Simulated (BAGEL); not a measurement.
# SiH3Se (SMILES [SiH2][SeH]): UHF/6-31G(d) (density fitting with qzvpp-jkfit, spherical functions)

What is the energy change on altering one bond length of SiH3Se at UHF/6-31G* (density fitting with qzvpp-jkfit, spherical functions)? 

The results are computed with BAGEL 1.2.2.

2 further runs of the same task are left out: 2 that didn't finish.

## (1) The system as given

The species is SiH3Se (5 atoms), meant as a doublet with charge 0. SMILES: `[SiH2][SeH]`. The coordinates come from a PBE0-D4/def2-TZVP relaxation. This is one conformer, not always the lowest.

Bond lengths: Si1–Se2 2.272 Å, Si1–H3 1.492 Å, Si1–H4 1.489 Å, Se2–H5 1.469 Å. Angles: Si1–Se2–H5 93.1°, Se2–Si1–H3 111.1°, Se2–Si1–H4 104.9°, H3–Si1–H4 110.2°.

## (2) The energy at UHF/6-31G(d) (density fitting with qzvpp-jkfit, spherical functions)

The input, job.json:

```json
{ "bagel" : [

{
  "title" : "molecule",
  "basis" : "6-31gs.json",
  "df_basis" : "qzvpp-jkfit",
  "angstrom" : true,
  "geometry" : [
    { "atom" : "Si", "xyz" : [       0.060900,      -0.791800,       0.205800 ] },
    { "atom" : "Se", "xyz" : [       0.776600,       1.182400,      -0.661900 ] },
    { "atom" : "H", "xyz" : [      -1.304300,      -0.656200,       0.791600 ] },
    { "atom" : "H", "xyz" : [       0.034200,      -1.731400,      -0.948800 ] },
    { "atom" : "H", "xyz" : [       0.482600,       1.923300,       0.572000 ] }
  ]
},

{
  "title" : "uhf",
  "nopen" : 1
},

{
  "title" : "print",
  "file" : "orbitals.molden",
  "orbitals" : true
}

]}
```

The basis set 6-31G* is read from a file made from the Basis Set Exchange's data (not shown).

Run with:

```console
$ BAGEL_NUM_THREADS=1 BAGEL job.json > job.out
```

Log:

```text
* using 1 threads per process

  ===============================================================
  ===============================================================

  *** Geometry ***

  { "atom" : "Si", "xyz" : [      0.115084,     -1.496285,      0.388906 ] },
  { "atom" : "Se", "xyz" : [      1.467561,      2.234412,     -1.250810 ] },
  { "atom" : "H", "xyz" : [     -2.464770,     -1.240038,      1.495907 ] },
  { "atom" : "H", "xyz" : [      0.064629,     -3.271872,     -1.792972 ] },
  { "atom" : "H", "xyz" : [      0.911982,      3.634510,      1.080923 ] },

  Number of auxiliary basis functions:      448

  Since a DF basis is specified, we compute 2- and 3-index integrals:
    o Being stored without compression. Storage requirement is 0.011 GB

  Number of basis functions:       56
  Number of electrons      :       51

    * METHOD: MOLECULE                             0.17

  *** Open-shell HF ***

  === Nuclear Repulsion ===
   147.9373732734

      * DIIS with orbital gradients will be used.

  === UHF iteration (6-31gs.json) ===
      0      -2690.10813627          0.02412857           0.08
      1      -2690.16492418          0.01192005           0.07
      2      -2690.17448375          0.00670795           0.07
      3      -2690.17676176          0.00113989           0.08
      4      -2690.17725917          0.00036607           0.07
      5      -2690.17732483          0.00015070           0.07
      6      -2690.17734899          0.00004029           0.07
      7      -2690.17735201          0.00001637           0.07
      8      -2690.17735284          0.00000702           0.07
      9      -2690.17735305          0.00000295           0.07
     10      -2690.17735309          0.00000182           0.07
     11      -2690.17735311          0.00000074           0.08
     12      -2690.17735311          0.00000027           0.08
     13      -2690.17735311          0.00000012           0.08
     14      -2690.17735311          0.00000006           0.07
     15      -2690.17735311          0.00000003           0.08
     16      -2690.17735311          0.00000001           0.07
     17      -2690.17735311          0.00000001           0.07
    * SCF iteration converged.

    * S^2 (UHF) is 0.7555

    * Permanent dipole moment:
           (    0.151223,     0.248213,    -0.450992) a.u.

    * METHOD: UHF                                  1.55

    * METHOD: PRINT                                0.01

  ===============================================================
```

Wall time 1.9 s (1 thread of Intel Xeon 6975P-C (Granite Rapids), shared host); peak memory 0.087 GiB.

## (3) The distorted shape at the same level

The input, hf.json:

```json
{ "bagel" : [

{
  "title" : "molecule",
  "basis" : "6-31gs.json",
  "df_basis" : "qzvpp-jkfit",
  "angstrom" : true,
  "geometry" : [
    { "atom" : "Si", "xyz" : [      -0.046469,      -1.087969,       0.335972 ] },
    { "atom" : "Se", "xyz" : [       0.776600,       1.182400,      -0.661900 ] },
    { "atom" : "H", "xyz" : [      -1.411669,      -0.952369,       0.921772 ] },
    { "atom" : "H", "xyz" : [      -0.073169,      -2.027569,      -0.818628 ] },
    { "atom" : "H", "xyz" : [       0.482600,       1.923300,       0.572000 ] }
  ]
},

{ "title" : "uhf", "nopen" : 1 },

{ "title" : "print", "file" : "orbitals.molden", "orbitals" : true }

]}
```

The basis set 6-31G* is read from a file made from the Basis Set Exchange's data (not shown).

Run with:

```console
$ BAGEL_NUM_THREADS=1 BAGEL hf.json > hf.out
```

Log:

```text
* using 1 threads per process

  ===============================================================
  ===============================================================

  *** Geometry ***

  { "atom" : "Si", "xyz" : [     -0.087814,     -2.055963,      0.634895 ] },
  { "atom" : "Se", "xyz" : [      1.467561,      2.234412,     -1.250810 ] },
  { "atom" : "H", "xyz" : [     -2.667668,     -1.799717,      1.741897 ] },
  { "atom" : "H", "xyz" : [     -0.138269,     -3.831550,     -1.546983 ] },
  { "atom" : "H", "xyz" : [      0.911982,      3.634510,      1.080923 ] },

  Number of auxiliary basis functions:      448

  Since a DF basis is specified, we compute 2- and 3-index integrals:
    o Being stored without compression. Storage requirement is 0.011 GB

  Number of basis functions:       56
  Number of electrons      :       51

    * METHOD: MOLECULE                             0.21

  *** Open-shell HF ***

  === Nuclear Repulsion ===
   132.1371870589

      * DIIS with orbital gradients will be used.

  === UHF iteration (6-31gs.json) ===
      0      -2690.06763242          0.02599225           0.08
      1      -2690.13935066          0.01468964           0.08
      2      -2690.15431771          0.00880478           0.07
      3      -2690.15866170          0.00127802           0.07
      4      -2690.15945493          0.00052754           0.07
      5      -2690.15962722          0.00022786           0.08
      6      -2690.15968617          0.00006910           0.08
      7      -2690.15969277          0.00002755           0.08
      8      -2690.15969417          0.00001039           0.07
      9      -2690.15969446          0.00000355           0.07
     10      -2690.15969452          0.00000241           0.07
     11      -2690.15969456          0.00000197           0.07
     12      -2690.15969460          0.00000147           0.08
     13      -2690.15969462          0.00000090           0.07
     14      -2690.15969463          0.00000053           0.07
     15      -2690.15969463          0.00000026           0.08
     16      -2690.15969463          0.00000010           0.08
     17      -2690.15969463          0.00000005           0.08
     18      -2690.15969463          0.00000002           0.08
     19      -2690.15969463          0.00000001           0.08
     20      -2690.15969463          0.00000001           0.08
    * SCF iteration converged.

    * S^2 (UHF) is 0.7572

    * Permanent dipole moment:
           (    0.296416,     0.655434,    -0.608229) a.u.

    * METHOD: UHF                                  1.83

    * METHOD: PRINT                                0.01

  ===============================================================
```

Wall time 2.3 s (1 thread of Intel Xeon 6975P-C (Granite Rapids), shared host); peak memory 0.087 GiB.

## (4) Outcome

At UHF/6-31G* (density fitting with qzvpp-jkfit, spherical functions):

| quantity | value |
| --- | --- |
| first shape: total energy | -2690.17735 Eh |
| first shape: dipole moment | 1.36 D |
| first shape: ⟨S²⟩ | 0.755 |
| distorted shape: total energy | -2690.15969 Eh |
| distorted shape: dipole moment | 2.39 D |
| distorted shape: ⟨S²⟩ | 0.757 |
| energy change with the Si1–Se2 bond stretched from 2.272 to 2.613 Å | 0.481 eV |

What this shows: With the Si1–Se2 bond stretched from 2.272 to 2.613 Å the energy rises by 0.48 eV (11.1 kcal/mol). The first shape isn't relaxed at this level, so the change isn't measured from a minimum.
